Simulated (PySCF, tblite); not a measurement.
# C5H9OSe radical: geometry, infrared bands and EPR parameters

Wanted: the infrared bands and EPR parameters of C5H9OSe radical (`[CH2]COCC(C)=[Se]`), by calculation.

Programs: tblite 0.8.0 and PySCF 2.14.0, with density-fitted response routines of our own. Each step states its level of theory. These are calculated values for one molecule in the gas phase, unless marked as measured. Atoms count from 0, in the outputs and in this text.

### 1 The molecule as given

16 atoms, charge 0, multiplicity 2; geometry from: force field or distance geometry start.

Bonds of the start (Å): C0–C1 1.45, C1–O2 1.39, O2–C3 1.39, C3–C4 1.50, C4–C5 1.50, C4–Se6 1.79, C0–H7 1.08, C0–H8 1.09, C1–H9 1.13, C1–H10 1.12, C3–H11 1.11, C3–H12 1.09, C5–H13 1.12, C5–H14 1.11, C5–H15 1.12.

### 2 Optimising the geometry with GFN2-xTB

Job settings and geometry (Å):

```
{"job": {"kind": "relax", "xc": "GFN2-xTB", "basis": "xTB"}, "charge": 0, "multiplicity": 2}
C     -2.619900     0.344800    -0.379000
C     -1.728500    -0.738000    -0.014600
O     -0.464000    -0.363900     0.429700
C      0.262400     0.363400    -0.503000
C      1.566600     0.668500     0.164600
C      2.490500    -0.409100     0.634600
Se     1.915100     2.417900     0.305400
H     -3.668300     0.130500    -0.528800
H     -2.360200     1.361500    -0.102400
H     -2.174500    -1.357000     0.812500
H     -1.567300    -1.402300    -0.906000
H      0.474100    -0.318500    -1.352000
H     -0.215500     1.303700    -0.796300
H      1.888200    -1.336900     0.776700
H      3.245400    -0.534000    -0.164700
H      2.948200    -0.121600     1.611900
```

On the command line:

```sh
OMP_NUM_THREADS=1 python probes_run.py task.json out
```

The driver reads the jobs from task.json and runs them one after another.

**Question.** This job is followed by: GFN2-xTB harmonic vibrations, gas phase; UKS B3LYP, def2-TZVP-core on Se, pcH-1 on C H O, non-relativistic, mean-field spin-orbit, GIAO. Predict these results of the whole session: strongest single infrared mode (GFN2-xTB); zero-point energy (GFN2-xTB); g(iso) (B3LYP); ⟨S²⟩; largest a(iso) (averaged by class); potential on the surface of density 0.002 e/bohr³, 1st and 99th percentile.

**Answer**, as computed:

| quantity | value |
| --- | --- |
| strongest single infrared mode (GFN2-xTB) | 1149 cm⁻¹, 158 km/mol |
| zero-point energy (GFN2-xTB) | 77.2 kcal/mol |
| g(iso) (B3LYP) | 2.00436 |
| ⟨S²⟩ | 0.754 (exact 0.75) |
| largest a(iso) (averaged by class) | 1H on H9, H10, 106.5 MHz |
| potential on the surface of density 0.002 e/bohr³, 1st and 99th percentile | -1.07 V and 1.02 V |

Relaxing lowered the energy by 0.380 eV in 172 steps; the close pair that moved most is C5–H15, from 1.117 to 1.087 Å. No mode is imaginary among the 42: a minimum at this level. The strongest single mode, at 1149 cm⁻¹, is spread over many atoms; the largest shares are those of C4, H9. GFN2-xTB is a fitted tight-binding method: band positions and strengths are rough. Its intensities can rank the bands wrongly. C0 carries the largest spin population, 1.06 e. The isotropic g lies 2.0 ppt above the free-electron value. The hyperfine terms hold no scalar relativity, which the heavier nuclei need. These values are for one conformer; the search (at its own cheap level) found 2 more, at 0.04, 0.82 kcal/mol (those within 0.05 may be mirror or relabelled copies), and measured spectra average over such forms.

Wall-clock with 16 atoms in the input: PySCF, 3.4 min, on one thread of Arm Neoverse V2. The hosts were shared with other jobs.
